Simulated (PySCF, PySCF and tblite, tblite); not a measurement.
# C₂H₆GeO₂: a path driven as rotation about a bond, and NMR exchange, part 2 of 2

PySCF and tblite. Atoms count from 0. The steps go on from the part before.

## Step 7: Shieldings, saddle of leg 1: PBE0/pcSseg-1

Job settings and geometry (Å):

```
{"job": {"kind": "nmr", "xc": "PBE0", "basis": "pcSseg-1", "pop": false}, "charge": 0, "multiplicity": 1}
C     -1.664586     0.242948    -0.114412
C     -0.687091    -0.881331    -0.336996
O     -0.889585    -1.826137    -1.041735
O      0.447585    -0.771113     0.374066
Ge     1.871054     0.248351     0.316865
H     -1.211695     1.177693    -0.444051
H     -1.882572     0.323393     0.948441
H     -2.578301     0.055833    -0.670454
H      2.588969    -0.245572     1.524237
H      2.575439    -0.010110    -0.980941
H      1.430784     1.686044     0.424980
```

The program printed:

```text
coarse grid: 42968 points
cycle   1  E = -2306.3111543235  dE =  7.786e-02  |g| = 1.288e+00  |ddm| = 3.015e+00
cycle   2  E = -2305.8852048104  dE =  4.259e-01  |g| = 1.959e+00  |ddm| = 1.971e+00
cycle   3  E = -2306.5030283403  dE = -6.178e-01  |g| = 3.603e-01  |ddm| = 1.507e+00
cycle   4  E = -2306.5234065593  dE = -2.038e-02  |g| = 1.275e-01  |ddm| = 2.713e-01
cycle   5  E = -2306.5256444885  dE = -2.238e-03  |g| = 4.820e-02  |ddm| = 9.182e-02
cycle   6  E = -2306.5260310841  dE = -3.866e-04  |g| = 6.547e-03  |ddm| = 3.230e-02
cycle   7  E = -2306.5260381425  dE = -7.058e-06  |g| = 1.490e-03  |ddm| = 6.065e-03
final grid: 90104 points
cycle   8  E = -2306.5260412375  dE =  3.341e-07  |g| = 2.160e-03  |ddm| = 2.518e-03
cycle   9  E = -2306.5260396363  dE =  1.601e-06  |g| = 3.745e-03  |ddm| = 3.199e-03
cycle  10  E = -2306.5260419954  dE = -2.359e-06  |g| = 5.362e-04  |ddm| = 2.201e-03
cycle  11  E = -2306.5260420463  dE = -5.092e-08  |g| = 5.066e-05  |ddm| = 3.785e-04
cycle  12  E = -2306.5260420467  dE = -3.979e-10  |g| = 1.747e-05  |ddm| = 3.881e-05
converged SCF energy = -2306.5260420467

GIAO shielding tensors (ppm)
atom      isotropic    diamagn.    paramagn.     s11        s22        s33       span
  0 C      163.526     251.648     -88.121    140.838    157.687    192.055     51.217
  1 C       12.756     247.162    -234.407    -95.238     62.887     70.618    165.856
  2 O     -176.101     400.065    -576.166   -494.991   -280.300    246.989    741.980
  3 O      181.093     408.540    -227.447     36.524    204.232    302.522    265.997
  4 Ge    1415.036    2756.775   -1341.739   1308.917   1326.263   1609.927    301.010
  5 H       29.570      31.272      -1.702     25.440     30.568     32.702      7.263
  6 H       29.606      29.921      -0.314     25.978     28.908     33.933      7.955
  7 H       29.759      28.829       0.930     25.684     27.892     35.700     10.016
  8 H       26.710      28.715      -2.005     20.031     22.452     37.648     17.617
  9 H       26.535      28.766      -2.231     19.937     22.301     37.367     17.430
 10 H       26.449      29.327      -2.877     19.739     23.138     36.470     16.731
```

Run time: 13 s. Hardware: 1 thread of AMD EPYC 7R43, shared host; peak memory 0.79 GiB.

Key values: HOMO -7.79 eV, LUMO -0.14 eV; dipole 3.91 D.

Orbitals, density, ELF and potential are computed afterwards from the orbital file.

Frontier orbitals at PBE0/pcSseg-1, with the share of their density that lies nearest to each atom:

```
orbital  energy (eV)                                         lies on
   HOMO        -7.79                        O2 73 %; O3 10 %; C0 6 %
   LUMO        -0.14  Ge4 19 %; H8, H9, H10 about 13 % each; C1 14 %
```

ELF in a plane through or near 5 of the atoms.

Ten even steps from ' ' (0.00) to '@' (1.00):
```
                                                        
                                                        
                                                        
                ..::::                                  
              --%%@@@@%%::                              
            ..##@@@@@@@@++      ....                    
            ..##@@@@@@@@**    ==##++==..                
            ..==##@@@@%%::    **%%%%**------::          
          ..::::::::::--..    ==##--..**%%@@%%--        
          ::::..****++..--..  ::**--**%%@@@@@@**        
          ::--..++++::==##++==++@@%%**%%@@@@@@++        
          ..--==::....++##****..::++--..==##**..        
          ..::==--....==**====--++++--                  
            ..::..    ::::  ::##++##%%**::              
                          ..++%%==##@@##==              
                          --**%%%%%%##++::              
                          ::==++**++--::                
                              ......                    
                                                        
                                                        
```
The map spans 10.8 Å across and 9.1 Å up, centred on the molecule. Atoms in the plane (x, y in Å): C0 (1.6, 0.4), C1 (0.8, -0.8), O2 (1.2, -2.0), Ge4 (-1.9, 0.1), H7 (2.6, 0.1).

log10 of the density (e/Å³) in the same plane.

Ten even steps from ' ' (-4.0) to '@' (1.8):
```
                                                        
                                                        
              ..........                                
            ..::::::::::::....  ......                  
          ..::----====----::::::::::::::....            
        ..::--====++++==----::----------::::..          
      ..::----==++****++==----==++++++====--::..        
    ..::::--==++******++======++******++++==--::..      
    ..::--==++**####****++====++**####****++==--::      
  ....::--==++##@@@@%%**++++++++**%%%%####**++--::      
  ....::--==++**%%%%##**********####******++==--::      
    ..::--==++++**************####****++++==--::..      
    ..::----==++++++++++******####****++==--::..        
      ..::----==========++++**##%%####++==--::          
        ..::::::::::------==++##%%%%##++==::..          
          ............::--==++********++--::..          
                        ::--====++++====::..            
                          ::::--------::..              
                              ......                    
                                                        
```
The map spans 10.8 Å across and 9.1 Å up, centred on the molecule. Atoms in the plane (x, y in Å): C0 (1.6, 0.4), C1 (0.8, -0.8), O2 (1.2, -2.0), Ge4 (-1.9, 0.1), H7 (2.6, 0.1).

On the surface of density 0.002 e/bohr³ the electrostatic potential runs from -1.89 V near O2 to 1.95 V near Ge4.

## Step 8: Shieldings, end: PBE0/pcSseg-1

Job settings and geometry (Å):

```
{"job": {"kind": "nmr", "xc": "PBE0", "basis": "pcSseg-1", "pop": false}, "charge": 0, "multiplicity": 1}
C     -1.472633     0.175530     0.104840
C     -0.706221    -0.891117    -0.636405
O     -1.220380    -1.775362    -1.258127
O      0.627309    -0.804331    -0.568048
Ge     1.737980     0.317858     0.228047
H     -1.200139     1.152923    -0.293680
H     -1.203562     0.141343     1.160721
H     -2.539969     0.011845    -0.011819
H      1.483747     0.267844     1.706753
H      3.040864    -0.268469    -0.182642
H      1.490136     1.696210    -0.312947
```

The program printed:

```text
coarse grid: 42968 points
cycle   1  E = -2306.3131750356  dE =  7.850e-02  |g| = 1.289e+00  |ddm| = 3.023e+00
cycle   2  E = -2305.8277876330  dE =  4.854e-01  |g| = 2.027e+00  |ddm| = 2.113e+00
cycle   3  E = -2306.5036187972  dE = -6.758e-01  |g| = 3.830e-01  |ddm| = 1.660e+00
cycle   4  E = -2306.5267738235  dE = -2.316e-02  |g| = 1.372e-01  |ddm| = 2.929e-01
cycle   5  E = -2306.5293318730  dE = -2.558e-03  |g| = 5.401e-02  |ddm| = 1.007e-01
cycle   6  E = -2306.5298235089  dE = -4.916e-04  |g| = 7.594e-03  |ddm| = 3.651e-02
cycle   7  E = -2306.5298333928  dE = -9.884e-06  |g| = 1.861e-03  |ddm| = 7.286e-03
final grid: 90104 points
cycle   8  E = -2306.5298478036  dE =  5.580e-07  |g| = 2.689e-03  |ddm| = 2.973e-03
cycle   9  E = -2306.5298453376  dE =  2.466e-06  |g| = 4.651e-03  |ddm| = 3.986e-03
cycle  10  E = -2306.5298489859  dE = -3.648e-06  |g| = 6.809e-04  |ddm| = 2.742e-03
cycle  11  E = -2306.5298490691  dE = -8.315e-08  |g| = 6.399e-05  |ddm| = 4.890e-04
cycle  12  E = -2306.5298490697  dE = -6.498e-10  |g| = 2.027e-05  |ddm| = 4.912e-05
converged SCF energy = -2306.5298490697

GIAO shielding tensors (ppm)
atom      isotropic    diamagn.    paramagn.     s11        s22        s33       span
  0 C      164.151     254.334     -90.183    141.384    159.592    191.478     50.094
  1 C       16.763     246.518    -229.755    -87.905     66.248     71.946    159.850
  2 O     -150.773     398.840    -549.614   -455.472   -244.701    247.853    703.326
  3 O      160.081     406.221    -246.140    -41.195    257.398    264.041    305.235
  4 Ge    1421.751    2757.069   -1335.317   1319.086   1337.121   1609.047    289.961
  5 H       29.650      31.620      -1.970     25.595     30.389     32.968      7.373
  6 H       29.661      31.660      -1.999     25.586     30.436     32.960      7.375
  7 H       29.575      29.107       0.467     25.287     27.696     35.741     10.454
  8 H       26.645      29.273      -2.627     20.203     22.770     36.963     16.759
  9 H       26.758      28.501      -1.743     19.690     22.427     38.158     18.468
 10 H       26.644      29.273      -2.629     20.201     22.783     36.949     16.748
```

Wall time 9 s (1 thread of AMD EPYC 7R43, shared host); peak memory 0.74 GiB.

This run: HOMO -7.75 eV, LUMO -0.09 eV; dipole 4.68 D.

## Step 9: The path in numbers

Job settings and geometry (Å):

```
{"job": {"smiles": "CC(=O)[O][GeH3]", "charge": 0, "mult": 1, "motion": "rotation", "what": "ester", "atoms": [1, 3], "drives": [{"terms": [["t", [0, 1, 3, 4], 0.5], ["t", [2, 1, 3, 4], 0.5]], "by": 180, "n": 12}], "study": "path", "level": {"kind": "nmr", "xc": "PBE0", "basis": "pcSseg-1"}, "fields": [200, 270, 360], "first": 4, "seed": 731, "kind": "path"}, "charge": 0, "multiplicity": 1}
C     -1.972339    -0.013244     0.069958
C     -0.515674    -0.054423    -0.284768
O     -0.086323    -0.236502    -1.402271
O      0.304066     0.126485     0.725872
Ge     2.039668     0.049785     0.138197
H     -2.208254     0.958845     0.497566
H     -2.179959    -0.770784     0.822391
H     -2.576144    -0.188082    -0.815191
H      2.705419     0.283337     1.457164
H      2.264258    -1.318956    -0.405449
H      2.230705     1.166211    -0.829432
```

The program printed:

```text
stationary points (kcal/mol above the start)
  n  kind          group   xTB      DFT    lowest mode
  0  minimum      Cs       0.00     0.00      37.2
  1  saddle       C1      10.63    11.20     -73.5
  2  minimum      Cs       9.13     8.65      39.6

GFN2-xTB energies: T/K, barrier G, reaction G (kcal/mol), k forward, k back (1/s)
 150.00     9.80     8.45     0.0334    6.9e+10
 200.00     9.83     8.40        153   2.32e+11
 250.00     9.88     8.35   2.42e+04   4.83e+11
 298.15     9.94     8.30   6.42e+05   7.78e+11
 350.00    10.03     8.25      8e+06   1.13e+12
 400.00    10.12     8.19   4.91e+07   1.47e+12
 500.00    10.35     8.09   6.26e+08   2.15e+12

PBE0/pcSseg-1 + D3(BJ) energies: T/K, barrier G, reaction G (kcal/mol), k forward, k back (1/s)
 150.00    10.36     7.97      0.005   2.04e+09
 200.00    10.39     7.92       36.8   1.65e+10
 250.00    10.44     7.87   7.74e+03   5.84e+10
 298.15    10.51     7.82   2.47e+05   1.32e+11
 350.00    10.59     7.76   3.54e+06   2.49e+11
 400.00    10.69     7.71   2.41e+07   3.93e+11
 500.00    10.91     7.61   3.54e+08   7.47e+11
```

Barriers by level (kcal/mol; entropies in cal/(mol K)). Zero-point and thermal terms come from xTB in every row. ΔG‡ leaves symmetry out; the rate counts equivalent paths (a factor of 2); effective ΔG‡, where given, is the barrier that would give that rate by Eyring's equation alone:

```csv
level,ΔE‡,with zero-point,ΔH‡,ΔS‡,ΔG‡ (298 K),ΔE of reaction,k at 298 K (1/s),effective ΔG‡
GFN2-xTB,10.63,9.84,9.54,-1.3,9.94,9.13,6.4e+05,9.53
PBE0/pcSseg-1 + D3(BJ),11.19,10.41,10.11,-1.3,10.51,8.65,2.5e+05,10.10
```

Sites that the driver pairs across this motion, and where their lines would merge (no couplings; faster rotations or exchange between molecules can average them sooner):

```
 nucleus                        sites: shielding (ppm)  proton frequency (MHz)  spread (Hz)  coalescence (K)  lines at 298 K
$^{17}$O                    O3: 119.5; O3 (end): 160.1                     360         1981        not given               –
$^{17}$O                  O2: -119.8; O2 (end): -150.8                     360         1514        not given               –
$^{13}$C                       C1: 4.8; C1 (end): 16.8                     360         1082        not given               –
 $^{1}$H  H8, H9, H10: 26.88; H8, H9, H10 (end): 26.68                     360           69        not given               –
$^{13}$C                    C0: 164.7; C0 (end): 164.2                     360           49        not given               –
 $^{1}$H    H5, H6, H7: 29.52; H5, H6, H7 (end): 29.63                     360           39        not given               –
```

A dash: the driver gave no coalescence for this row (it judged the minor form too scarce).

Rows that set an atom against itself at the end compare its shielding in the two forms.

Lines of quadrupolar nuclei are broad, so their coalescence could hardly be seen.

## Step 10: Outcome

This closing draws on all 2 parts.

```
                        quantity                               value
barrier (PBE0/pcSseg-1 + D3(BJ))  ΔE‡ 11.2, ΔG‡(298 K) 10.5 kcal/mol
              barrier (GFN2-xTB)                   ΔE‡ 10.6 kcal/mol
                   rate at 298 K                         2.5e+05 s⁻¹
                 end of the path         8.7 kcal/mol from the start
```

In words: The barrier is 11.2 kcal/mol at the DFT level (xTB: 10.6); with thermal terms and the count of paths the DFT value gives a rate of 2.5e+05 s⁻¹ at 298 K. An error of 1.4 kcal/mol changes that rate tenfold.
